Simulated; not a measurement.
# RbSi3Ge3: from a guess to a relaxed structure, part 2 of 3

The task: take a trial cell of RbSi3Ge3 to zero force and stress.

DFT PBE, scalar-relativistic, plane waves, PAW. The steps go on from the part before.

## (3) A loose first relaxation

Input file input.yaml:

```yaml
crystal:
  lattice:
    - [6.51188777, 0.0, 0.0]
    - [0.0, 6.51188777, 0.0]
    - [0.0, 0.0, 6.51188777]
  atoms:
    - { symbol: Rb, position: [0.5, 0.5, 0.5] }
    - { symbol: Rb, position: [0.0, 0.0, 0.0] }
    - { symbol: Si, position: [0.5, 0.0, 0.75] }
    - { symbol: Si, position: [0.75, 0.5, 0.0] }
    - { symbol: Si, position: [0.0, 0.75, 0.5] }
    - { symbol: Si, position: [0.5, 0.0, 0.25] }
    - { symbol: Si, position: [0.25, 0.5, 0.0] }
    - { symbol: Si, position: [0.0, 0.25, 0.5] }
    - { symbol: Ge, position: [0.0, 0.5, 0.75] }
    - { symbol: Ge, position: [0.75, 0.0, 0.5] }
    - { symbol: Ge, position: [0.5, 0.75, 0.0] }
    - { symbol: Ge, position: [0.0, 0.5, 0.25] }
    - { symbol: Ge, position: [0.25, 0.0, 0.5] }
    - { symbol: Ge, position: [0.5, 0.25, 0.0] }
basis:
  ecutwfc: 420
kpoints:
  mp_grid: { grid: [4, 4, 4] }
hamiltonian:
  xc: pbe
scf:
  occupations: { method: gaussian, width: 0.1 }
  lower_state_search: "off"
output:
  forces: true
  stress: true
  eigenvalues: true
relax:
  adjacent_minimum: "off"
  f_tol: 0.04
  max_steps: 70
  cell: { stress_tol: 0.4 }
```

Run with:

```sh
> dft run input.yaml --threads 1 --pin off --max-ram 2560MiB --backend cpu --events-out ev --progress --plain --runs-dir out
```

The log of the run:

```text
Warning: RAYON_NUM_THREADS=1 ignored (pool sized by the plan → 1); use --threads N
Engine: dft, aarch64-unknown-linux-gnu
Pseudopotentials: kind: paw
Pseudopotential: Rb, paw, valence charge 9, recommended cutoff 420 eV (normal), Rb.paw
Pseudopotential: Si, paw, valence charge 4, recommended cutoff 420 eV (normal), Si.paw
Pseudopotential: Ge, paw, valence charge 14, recommended cutoff 420 eV (normal), Ge.paw
Functional definition: PBE
  parameter kappa = 0.804
  parameter beta = 0.06672455060314922
  exchange = pbe_x(kappa = kappa, mu = beta*pi^2/3)
  correlation = pbe_c(beta = beta)
Crystal: 14 atoms, lattice volume = 276.135 Å³
Basis set: ecut = 420 eV, 5449 PW (Γ), exchange–correlation on 90×90×90 points (8 copies of the dense FFT grid, shifted against one another)
Bands: 77, of which v1, the nominal top of the filled ones, is band 63 counted from 1 (62 counted from 0)
Symmetry: 48 space group operations
Space group: Pm-3n (ITA 223), of the structure as read, at distance tolerance 6.5e-5 Å
k-points: 10 of 64
Non-local potential: Rb, projectors of the file, l = 0: 3, l = 1: 2, l = 2: 2
Non-local potential: Si, projectors of the file, l = 0: 2, l = 1: 2, l = 2: 2
Non-local potential: Ge, projectors of the file, l = 0: 2, l = 1: 2, l = 2: 3, l = 3: 1
PAW form: soft (Blöchl's): semilocal exchange-correlation on the pseudo side does not see the compensation charge
PAW one-centre angular grid: Rb, 110 points (default); XC on 64 Gauss nodes
PAW one-centre angular grid: Si, 110 points (default); XC on 64 Gauss nodes
PAW one-centre angular grid: Ge, 590 points (default); XC on 64 Gauss nodes
Initial density: superposition of atomic densities (neutral atoms: chi_scale 0, normalization atom), corrected by the library's trained network
Initial wavefunctions: pseudopotential atomic-orbital guess
Functional: x = pbe(κ = 0.804, μ = 0.2195149727645171), c = pbe(β = 0.06672455060314922)
SCF iter   1: F=—  HF=-36116.052692 eV  |F-HF|=—  |Δ(HF+E_count)|=         —  Δρ=1.57e-3  dr2=4.39e-3  ethr=1.77e-3  ⟨swp⟩=9.2  Hψ=3515  notcnv=0  defer=3
preconditioner: auto → Resta (q_TF=auto, 2.394 Å⁻¹)  ε∞=2.8  [insulator: Δε(μ)=0.443 eV  Ē_g=18.222 eV  σ=0.100 eV  W_gap=0.73  n_scr=80 (ndim 8)  ℏωp=24.7 eV  f_vac=0.000  D(μ)=4.65/eV (n_scr^D=26)  ε∞_Penn≈2.8]
SCF iter   2: F=—  HF=-36116.050565 eV  |F-HF|=—  |Δ(HF+E_count)|=   2.13e-3  Δρ=1.10e-3  dr2=1.81e-3  ethr=3.48e-6  ⟨swp⟩=2.0  Hψ=1331  notcnv=0  defer=3
SCF iter   3: F=—  HF=-36116.051646 eV  |F-HF|=—  |Δ(HF+E_count)|=   1.08e-3  Δρ=5.56e-4  dr2=4.35e-4  ethr=1.44e-6  ⟨swp⟩=2.0  Hψ=1327  notcnv=0  defer=3
SCF iter   4: F=—  HF=-36116.051086 eV  |F-HF|=—  |Δ(HF+E_count)|=   5.60e-4  Δρ=2.07e-4  dr2=5.45e-5  ethr=3.45e-7  ⟨swp⟩=2.0  Hψ=1320  notcnv=0  defer=3
SCF iter   5: F=—  HF=-36116.050995 eV  |F-HF|=—  |Δ(HF+E_count)|=   9.07e-5  Δρ=3.70e-5  dr2=2.69e-6  ethr=4.33e-8  ⟨swp⟩=2.0  Hψ=1320  notcnv=0  defer=3
SCF iter   6: F=-36116.050998 eV  HF=-36116.050998 eV  |F-HF|=6.00e-9  |Δ(HF+E_count)|=   2.70e-6  Δρ=4.57e-6  dr2=3.41e-8  ethr=7.94e-11  ⟨swp⟩=8.4  Hψ=3821  notcnv=0
SCF 1 converged in 6 iterations: F = -36116.050998 eV  dr2 = 3.41e-8
relax step   1: F+E_penalty+E_count = -36116.05099785 eV  Δ(F+E_penalty+E_count) = +0.000e0 eV  max|allowed force component| = 2.697e-17 eV/Å  Δτ_max = 0.0000 Å  P = +18.160 GPa  Ω = 276.135 Å³  (6 SCF iters, dr2 threshold 1.00e-7 eV, accepted)
Crystal: 14 atoms, lattice volume = 316.844 Å³
Basis set: ecut = 420 eV, 6187 PW (Γ), exchange–correlation on 90×90×90 points (8 copies of the dense FFT grid, shifted against one another)
Initial density: handed on by an earlier stage of this run
Initial wavefunctions: those handed on with the density
iter 1 solved again at ethr=1.22e-4 eV; its pass at ethr=3.10e-3 eV (dr2=1.54e-1 eV) is discarded
SCF iter   1: F=—  HF=-36118.770425 eV  |F-HF|=—  |Δ(HF+E_count)|=         —  Δρ=5.83e-3  dr2=1.56e-1  ethr=1.22e-4  ⟨swp⟩=1.6  Hψ=3769  notcnv=0
preconditioner: auto → Resta (q_TF=auto, 2.340 Å⁻¹)  ε∞=4.3  [insulator: Δε(μ)=0.140 eV  Ē_g=9.082 eV  σ=0.100 eV  W_gap=0.62  n_scr=80 (ndim 8)  ℏωp=16.4 eV  f_vac=0.001  D(μ)=3.50/eV (n_scr^D=18)  ε∞_Penn≈4.3]
SCF iter   2: F=—  HF=-36118.744175 eV  |F-HF|=—  |Δ(HF+E_count)|=   2.62e-2  Δρ=3.37e-3  dr2=5.65e-2  ethr=1.22e-4  ⟨swp⟩=1.0  Hψ=770  notcnv=0
SCF iter   3: F=—  HF=-36118.735916 eV  |F-HF|=—  |Δ(HF+E_count)|=   8.26e-3  Δρ=6.28e-4  dr2=1.64e-3  ethr=4.48e-5  ⟨swp⟩=2.1  Hψ=1032  notcnv=0
SCF iter   4: F=—  HF=-36118.735674 eV  |F-HF|=—  |Δ(HF+E_count)|=   2.42e-4  Δρ=3.84e-4  dr2=5.78e-4  ethr=1.30e-6  ⟨swp⟩=2.0  Hψ=1389  notcnv=0
SCF iter   5: F=—  HF=-36118.735574 eV  |F-HF|=—  |Δ(HF+E_count)|=   1.00e-4  Δρ=1.38e-4  dr2=1.01e-4  ethr=4.59e-7  ⟨swp⟩=2.0  Hψ=1380  notcnv=0
SCF iter   6: F=—  HF=-36118.735596 eV  |F-HF|=—  |Δ(HF+E_count)|=   2.20e-5  Δρ=2.39e-5  dr2=2.95e-6  ethr=8.03e-8  ⟨swp⟩=2.0  Hψ=1290  notcnv=0
SCF iter   7: F=-36118.735597 eV  HF=-36118.735597 eV  |F-HF|=2.24e-8  |Δ(HF+E_count)|=   1.02e-6  Δρ=3.39e-6  dr2=3.90e-8  ethr=1.11e-9  ⟨swp⟩=8.6  Hψ=3213  notcnv=0
SCF 2 converged in 7 iterations: F = -36118.735597 eV  dr2 = 3.90e-8
relax step   2: F+E_penalty+E_count = -36118.73559657 eV  Δ(F+E_penalty+E_count) = -2.685e0 eV  max|allowed force component| = 1.830e-17 eV/Å  Δτ_max = 0.0000 Å  P = +4.512 GPa  Ω = 316.844 Å³  energy of the carried Pulay correction = -5.946e-3 eV  (7 SCF iters, dr2 threshold 1.40e-6 eV, accepted)
Crystal: 14 atoms, lattice volume = 333.049 Å³
Basis set: ecut = 420 eV, 6619 PW (Γ), exchange–correlation on 90×90×90 points (8 copies of the dense FFT grid, shifted against one another)
iter 1 solved again at ethr=1.26e-5 eV; its pass at ethr=3.10e-3 eV (dr2=1.59e-2 eV) is discarded
SCF iter   1: F=—  HF=-36119.014044 eV  |F-HF|=—  |Δ(HF+E_count)|=         —  Δρ=1.93e-3  dr2=1.60e-2  ethr=1.26e-5  ⟨swp⟩=1.5  Hψ=4075  notcnv=0
preconditioner: auto → Resta (q_TF=auto, 2.320 Å⁻¹)  ε∞=4.2  [insulator: Δε(μ)=0.156 eV  Ē_g=8.895 eV  σ=0.100 eV  W_gap=0.72  n_scr=80 (ndim 8)  ℏωp=16.0 eV  f_vac=0.000  D(μ)=2.79/eV (n_scr^D=6)  ε∞_Penn≈4.2]
SCF iter   2: F=—  HF=-36119.011588 eV  |F-HF|=—  |Δ(HF+E_count)|=   2.46e-3  Δρ=1.12e-3  dr2=5.70e-3  ethr=1.26e-5  ⟨swp⟩=1.0  Hψ=770  notcnv=0
SCF iter   3: F=—  HF=-36119.010887 eV  |F-HF|=—  |Δ(HF+E_count)|=   7.01e-4  Δρ=1.70e-4  dr2=1.41e-4  ethr=4.52e-6  ⟨swp⟩=2.0  Hψ=1015  notcnv=0
SCF iter   4: F=—  HF=-36119.010839 eV  |F-HF|=—  |Δ(HF+E_count)|=   4.82e-5  Δρ=1.15e-4  dr2=4.89e-5  ethr=1.12e-7  ⟨swp⟩=2.0  Hψ=1377  notcnv=0
SCF iter   5: F=—  HF=-36119.010824 eV  |F-HF|=—  |Δ(HF+E_count)|=   1.45e-5  Δρ=4.07e-5  dr2=8.58e-6  ethr=3.88e-8  ⟨swp⟩=2.0  Hψ=1382  notcnv=0
SCF iter   6: F=-36119.010828 eV  HF=-36119.010828 eV  |F-HF|=2.59e-7  |Δ(HF+E_count)|=   4.04e-6  Δρ=1.08e-5  dr2=2.75e-7  ethr=1.11e-9  ⟨swp⟩=5.5  Hψ=3801  notcnv=0
SCF 3 converged in 6 iterations: F = -36119.010828 eV  dr2 = 2.75e-7
relax step   3: F+E_penalty+E_count = -36119.01082817 eV  Δ(F+E_penalty+E_count) = -2.752e-1 eV  max|allowed force component| = 1.639e-17 eV/Å  Δτ_max = 0.0000 Å  P = +1.116 GPa  Ω = 333.049 Å³  energy of the carried Pulay correction = -8.094e-3 eV  (6 SCF iters, dr2 threshold 1.40e-6 eV, accepted)
Crystal: 14 atoms, lattice volume = 339.730 Å³
iter 1 solved again at ethr=1.82e-6 eV; its pass at ethr=3.10e-3 eV (dr2=2.29e-3 eV) is discarded
SCF iter   1: F=—  HF=-36119.032225 eV  |F-HF|=—  |Δ(HF+E_count)|=         —  Δρ=7.39e-4  dr2=2.30e-3  ethr=1.82e-6  ⟨swp⟩=2.5  Hψ=3942  notcnv=0
preconditioner: auto → Resta (q_TF=auto, 2.313 Å⁻¹)  ε∞=4.2  [insulator: Δε(μ)=0.158 eV  Ē_g=8.824 eV  σ=0.100 eV  W_gap=0.73  n_scr=80 (ndim 8)  ℏωp=15.9 eV  f_vac=0.000  D(μ)=2.65/eV (n_scr^D=6)  ε∞_Penn≈4.2]
SCF iter   2: F=—  HF=-36119.031889 eV  |F-HF|=—  |Δ(HF+E_count)|=   3.36e-4  Δρ=4.29e-4  dr2=8.12e-4  ethr=1.82e-6  ⟨swp⟩=1.0  Hψ=770  notcnv=0
SCF iter   3: F=—  HF=-36119.031714 eV  |F-HF|=—  |Δ(HF+E_count)|=   1.75e-4  Δρ=6.13e-5  dr2=2.03e-5  ethr=6.44e-7  ⟨swp⟩=2.0  Hψ=1015  notcnv=0
SCF iter   4: F=—  HF=-36119.031721 eV  |F-HF|=—  |Δ(HF+E_count)|=   6.37e-6  Δρ=4.22e-5  dr2=6.49e-6  ethr=1.61e-8  ⟨swp⟩=2.0  Hψ=1381  notcnv=0
SCF iter   5: F=-36119.031719 eV  HF=-36119.031718 eV  |F-HF|=4.04e-7  |Δ(HF+E_count)|=   2.33e-6  Δρ=1.57e-5  dr2=1.28e-6  ethr=1.11e-9  ⟨swp⟩=5.0  Hψ=3665  notcnv=0
SCF 4 converged in 5 iterations: F = -36119.031719 eV  dr2 = 1.28e-6
relax step   4: F+E_penalty+E_count = -36119.03171864 eV  Δ(F+E_penalty+E_count) = -2.089e-2 eV  max|allowed force component| = 1.702e-17 eV/Å  Δτ_max = 0.0000 Å  P = -0.052 GPa  Ω = 339.730 Å³  energy of the carried Pulay correction = -8.947e-3 eV  (5 SCF iters, dr2 threshold 1.40e-6 eV, accepted)
Basis set: ecut = 420 eV, 6619 PW (Γ), exchange–correlation on 96×96×96 points (8 copies of the dense FFT grid, shifted against one another)
Initial wavefunctions: pseudopotential atomic-orbital guess (no wavefunctions were taken with the density)
iter 1 solved again at ethr=1.39e-6 eV; its pass at ethr=3.10e-3 eV (dr2=1.76e-3 eV) is discarded
SCF iter   1: F=—  HF=-36118.762683 eV  |F-HF|=—  |Δ(HF+E_count)|=         —  Δρ=2.76e-3  dr2=1.20e-3  ethr=1.39e-6  ⟨swp⟩=2.5  Hψ=4916  notcnv=0
preconditioner: auto → Resta (q_TF=auto, 2.313 Å⁻¹)  ε∞=4.2  [insulator: Δε(μ)=0.156 eV  Ē_g=8.834 eV  σ=0.100 eV  W_gap=0.73  n_scr=80 (ndim 8)  ℏωp=15.9 eV  f_vac=0.000  D(μ)=2.63/eV (n_scr^D=6)  ε∞_Penn≈4.2]
SCF iter   2: F=—  HF=-36118.984394 eV  |F-HF|=—  |Δ(HF+E_count)|=   2.22e-1  Δρ=1.39e-3  dr2=1.68e-4  ethr=9.51e-7  ⟨swp⟩=3.6  Hψ=1690  notcnv=0
SCF iter   3: F=—  HF=-36119.049046 eV  |F-HF|=—  |Δ(HF+E_count)|=   6.47e-2  Δρ=5.50e-4  dr2=6.94e-5  ethr=1.34e-7  ⟨swp⟩=2.0  Hψ=1089  notcnv=0
SCF iter   4: F=—  HF=-36119.059797 eV  |F-HF|=—  |Δ(HF+E_count)|=   1.08e-2  Δρ=1.93e-4  dr2=2.48e-5  ethr=5.51e-8  ⟨swp⟩=2.0  Hψ=1383  notcnv=0
SCF iter   5: F=—  HF=-36119.061001 eV  |F-HF|=—  |Δ(HF+E_count)|=   1.20e-3  Δρ=4.24e-5  dr2=3.45e-6  ethr=1.97e-8  ⟨swp⟩=2.0  Hψ=1382  notcnv=0
SCF iter   6: F=—  HF=-36119.061222 eV  |F-HF|=—  |Δ(HF+E_count)|=   2.22e-4  Δρ=6.16e-6  dr2=2.43e-7  ethr=2.74e-9  ⟨swp⟩=2.0  Hψ=1382  notcnv=0
SCF iter   7: F=-36119.061223 eV  HF=-36119.061223 eV  |F-HF|=1.94e-9  |Δ(HF+E_count)|=   6.16e-7  Δρ=5.42e-7  dr2=1.63e-9  ethr=7.11e-12  ⟨swp⟩=6.2  Hψ=3660  notcnv=0
SCF 5 converged in 7 iterations: F = -36119.061223 eV  dr2 = 1.63e-9
relax step   5: F+E_penalty+E_count = -36119.06122303 eV  Δ(F+E_penalty+E_count) = -2.950e-2 eV  max|allowed force component| = 1.708e-17 eV/Å  Δτ_max = 0.0000 Å  P = +0.108 GPa  Ω = 339.730 Å³  stress off target by 1.08e-1 GPa  SCF on the basis re-selected at this cell (its energy is not comparable with the rows above)  (7 SCF iters)
basis re-selected at this cell: Δ(F+E_penalty+E_count) = -2.950e-2 eV, ΔP = +0.160 GPa vs the last step (what re-selecting the basis moved, of the pressure what is left beyond the Pulay correction that the steps carried, after the strain that the cell walked since its last selection, with what the two solves' SCF thresholds leave and, on support functions, any second-order correction that the steps lacked; it is no measure of the basis error at this ecutwfc). The dense FFT grid was sized anew with the basis: this SCF ran on 48×48×48 points, the steps before it on 45×45×45, so part of this shift can come from that change (see relax.cell in the input reference). This SCF's stress stands 1.08e-1 GPa from its target on what of the cell is left free (relax.cell.stress_tol is 4.00e-1 GPa) and its largest allowed force component is 1.71e-17 eV/Å (relax.f_tol is 4.00e-2 eV/Å): within both
SCF converged after 7 iterations
Free energy (F): -36119.061223 eV
Harris-Foulkes:  -36119.061223 eV  (|F-HF|=1.94e-9)
Internal energy: -36119.048020 eV  (E = F + TS)
E sigma→0 (E₀):  -36119.054622 eV
Entropy (-TS):   -0.013203 eV (-0.943 meV/atom)
Fermi energy:    7.525579 eV
--- Per-component energies (eV) ---
  E_band       = -1080.483060
  E_kinetic    = 1290.583256
  E_local      = -17494.797297  (includes V_loc(G=0)·N_el)
  E_nonlocal   = 3010.447076
  E_hartree    = 7508.594028
  E_xc         = -1044.477315
  E_vxc        = -940.298131  (∫ρ·V_xc dr)
  E_paw        = -20429.483978  (= ΣΔE_a)
  E_vpaw       = -1963.609351  (= ΣTr[D̂ρ^β])
  E_aug_tail   = 0.002004  (compensation charges beyond the density's cutoff)
  E_ewald      = -8959.915795
  E_smearing   = -0.013203  (= −TS)
  E_closure    = 0.000000  (closes the sum)
  Σ components = -36119.061223   (vs F -36119.061223, Δ=0.00e0)
--- Forces (eV/Å), atoms counted from 1 ---
  atom   1  Rb     0.00000000     0.00000000     0.00000000
  atom   2  Rb    -0.00000000    -0.00000000     0.00000000
  atom   3  Si     0.00000000    -0.00000000     0.00000000
  atom   4  Si    -0.00000000    -0.00000000    -0.00000000
  atom   5  Si     0.00000000    -0.00000000     0.00000000
  atom   6  Si    -0.00000000     0.00000000    -0.00000000
  atom   7  Si     0.00000000     0.00000000     0.00000000
  atom   8  Si    -0.00000000     0.00000000    -0.00000000
  atom   9  Ge    -0.00000000     0.00000000    -0.00000000
  atom  10  Ge     0.00000000     0.00000000     0.00000000
  atom  11  Ge    -0.00000000     0.00000000    -0.00000000
  atom  12  Ge     0.00000000    -0.00000000     0.00000000
  atom  13  Ge    -0.00000000    -0.00000000    -0.00000000
  atom  14  Ge     0.00000000     0.00000000     0.00000000
  max |Σ_I F_I| component: 3.76e-18 eV/Å
--- Stress (GPa, compression-positive) ---
        0.107761       0.000000      -0.000000
        0.000000       0.107761      -0.000000
       -0.000000      -0.000000       0.107761
  P = ⅓ Tr σ = 0.1078 GPa (1.078 kbar)
--- Band table (eV; the first three rows and the last of 10) ---
  k-point 0: bands = ["-20.5484", "-20.5478", "-17.3426", "-17.3426", "-17.3426", "-17.3368", "-17.3368", "-17.3368", "-17.3309", "-17.3306", "-17.3306", "-17.3297", "-17.3297", "-17.3289", "-17.3289", "-17.3289", "-17.3284", "-17.3284", "-17.3284", "-17.3276", "-17.3276", "-17.3276", "-17.3274", "-17.3184", "-17.3169", "-17.3169", "-17.3169", "-17.3148", "-17.3148", "-17.3013", "-17.3013", "-17.3013", "-4.8884", "-4.7266", "-4.7266", "-4.7266", "-4.6846", "-4.6846", "-4.6846", "-3.5073", "-3.5073", "-1.3488", "-1.3488", "-1.3488", "-0.3955", "-0.3955", "-0.3955", "-0.3778", "-0.3778", "1.6092", "3.9684", "3.9684", "3.9684", "4.8442", "4.8442", "4.8442", "4.9274", "4.9274", "4.9274", "6.8431", "6.8431", "6.8431", "7.0393", "7.0393", "7.0393", "7.7057", "8.6187", "8.6187", "9.0651", "9.0651", "9.0651", "9.5331", "9.7134", "10.5688", "11.3726", "11.3726", "11.4571"]
  k-point 1: bands = ["-20.5483", "-20.5478", "-17.3420", "-17.3420", "-17.3419", "-17.3379", "-17.3361", "-17.3361", "-17.3307", "-17.3306", "-17.3301", "-17.3301", "-17.3298", "-17.3297", "-17.3288", "-17.3285", "-17.3285", "-17.3284", "-17.3278", "-17.3276", "-17.3276", "-17.3274", "-17.3260", "-17.3181", "-17.3170", "-17.3169", "-17.3169", "-17.3149", "-17.3149", "-17.3055", "-17.3013", "-17.3013", "-4.9291", "-4.7903", "-4.7184", "-4.7184", "-4.6886", "-4.6886", "-4.4929", "-3.6972", "-3.3274", "-1.9508", "-1.3418", "-1.3418", "-0.7869", "-0.4327", "-0.4327", "-0.3966", "1.1040", "2.0335", "3.9313", "3.9313", "4.0816", "4.1924", "4.5759", "4.5759", "4.7500", "5.1013", "5.2926", "5.2926", "6.6671", "6.6671", "6.6971", "7.4554", "7.7436", "7.7436", "8.7268", "8.7563", "9.0986", "9.0986", "9.9006", "10.4179", "10.5345", "10.6167", "10.6167", "10.9726", "11.1794"]
  k-point 2: bands = ["-20.5480", "-20.5480", "-17.3413", "-17.3413", "-17.3400", "-17.3400", "-17.3341", "-17.3341", "-17.3327", "-17.3327", "-17.3306", "-17.3306", "-17.3296", "-17.3296", "-17.3286", "-17.3286", "-17.3285", "-17.3285", "-17.3277", "-17.3277", "-17.3276", "-17.3276", "-17.3174", "-17.3174", "-17.3169", "-17.3169", "-17.3158", "-17.3158", "-17.3150", "-17.3150", "-17.3013", "-17.3013", "-4.8968", "-4.8968", "-4.7020", "-4.7020", "-4.7008", "-4.7008", "-4.1075", "-4.1075", "-2.7941", "-2.7941", "-1.3342", "-1.3342", "-0.5419", "-0.5419", "-0.4701", "-0.4701", "2.9876", "2.9876", "3.0394", "3.0394", "4.0856", "4.0856", "4.1476", "4.1476", "4.3855", "4.3855", "6.0852", "6.0852", "6.1132", "6.1132", "6.6248", "6.6248", "8.9490", "8.9490", "9.0010", "9.0010", "9.2110", "9.2110", "9.6618", "9.6618", "9.8337", "9.8337", "10.5075", "10.5075", "11.5925"]
  k-point 9: bands = ["-20.5480", "-20.5480", "-17.3363", "-17.3363", "-17.3363", "-17.3363", "-17.3363", "-17.3363", "-17.3331", "-17.3331", "-17.3331", "-17.3331", "-17.3311", "-17.3311", "-17.3281", "-17.3281", "-17.3281", "-17.3281", "-17.3281", "-17.3281", "-17.3168", "-17.3168", "-17.3168", "-17.3168", "-17.3168", "-17.3168", "-17.3154", "-17.3154", "-17.3154", "-17.3154", "-17.3154", "-17.3154", "-4.7771", "-4.7771", "-4.7771", "-4.7771", "-4.7771", "-4.7771", "-3.2063", "-3.2063", "-3.2063", "-3.2063", "-3.2063", "-3.2063", "1.4974", "1.4974", "1.4974", "1.4974", "1.4974", "1.4974", "2.4007", "2.4007", "4.1322", "4.1322", "4.1322", "4.1322", "4.1322", "4.1322", "4.8763", "4.8763", "4.8763", "4.8763", "8.9194", "8.9194", "8.9194", "8.9194", "8.9194", "8.9194", "9.6684", "9.6684", "9.6684", "9.6684", "10.1958", "10.1958", "10.1958", "10.1958", "10.1958"]
--- Relaxed structure (4 steps of the walk, 4 accepted, 1 SCFs on fresh bases) ---
  F+E_penalty+E_count = -36119.06122303 eV   max|allowed force component| = 1.708e-17 eV/Å   (the final SCF, on the basis selected at the relaxed cell)
  cell:  # Å, volume = 339.7297 Å³
    - [6.977682142401511, 1.2197556314452493e-33, 1.4123486258839727e-33]
    - [8.024708101613482e-33, 6.977682142401511, 2.5679065925163143e-34]
    - [4.237045877651919e-33, 2.5679065925163143e-34, 6.977682142401511]
  atoms:
    - { symbol: Rb, position: [0.5, 0.5, 0.5] }
    - { symbol: Rb, position: [4.969715978767931e-34, -1.6454728904270355e-35, -3.6969501249313525e-35] }
    - { symbol: Si, position: [0.5, 1.8348865701910032e-34, 0.75] }
    - { symbol: Si, position: [0.75, 0.5, 2.4646334166209024e-36] }
    - { symbol: Si, position: [-8.162035162353086e-35, 0.75, 0.5] }
    - { symbol: Si, position: [0.5, 1.6862383672510548e-34, 0.25] }
    - { symbol: Si, position: [0.25, 0.5, -5.668656858228074e-35] }
    - { symbol: Si, position: [5.578296135308443e-35, 0.25, 0.5] }
    - { symbol: Ge, position: [-2.1286208105859374e-34, 0.5, 0.75] }
    - { symbol: Ge, position: [0.75, 5.11081349116256e-36, 0.5] }
    - { symbol: Ge, position: [0.5, 0.75, -1.2323167083104512e-35] }
    - { symbol: Ge, position: [-1.7835721322590128e-34, 0.5, 0.25] }
    - { symbol: Ge, position: [0.25, 3.9615681323855175e-35, 0.5] }
    - { symbol: Ge, position: [0.5, 0.25, -5.668656858228073e-35] }
```

It took 1.8 min on 1 thread of Arm Neoverse V1, shared host; peak memory 0.65 GiB.

Relaxation path:

| step | energy from step 1 (eV/cell) | largest force component (eV/Å) | pressure (GPa) | volume (Å³) |
| --- | --- | --- | --- | --- |
| 1 | 0.0000 | 0.0000 | 18.16 | 276.13 |
| 2 | -2.6846 | 0.0000 | 4.51 | 316.84 |
| 3 | -2.9598 | 0.0000 | 1.12 | 333.05 |
| 4 | -2.9807 | 0.0000 | -0.05 | 339.73 |
| 5 | -3.0102 | 0.0000 | 0.11 | 339.73 |

Step 1 is the start. Step 5 repeats the geometry before it on a plane-wave basis chosen anew for that cell, so its energy need not be comparable with the rows above.

|  | before | after | change |
| --- | --- | --- | --- |
| a (Å) | 6.512 | 6.978 | +7.2 % |
| b (Å) | 6.512 | 6.978 | +7.2 % |
| c (Å) | 6.512 | 6.978 | +7.2 % |
| volume (Å³/atom) | 19.72 | 24.27 | +23.0 % |
| shortest distance (Å) | 2.302 | 2.467 | +7.2 % |
| space group (0.01 Å) | Pm-3n | Pm-3n | same |

The run keeps the 48 symmetry operations of the start, so it could not have lowered the symmetry.

[end of part 2 of 3]
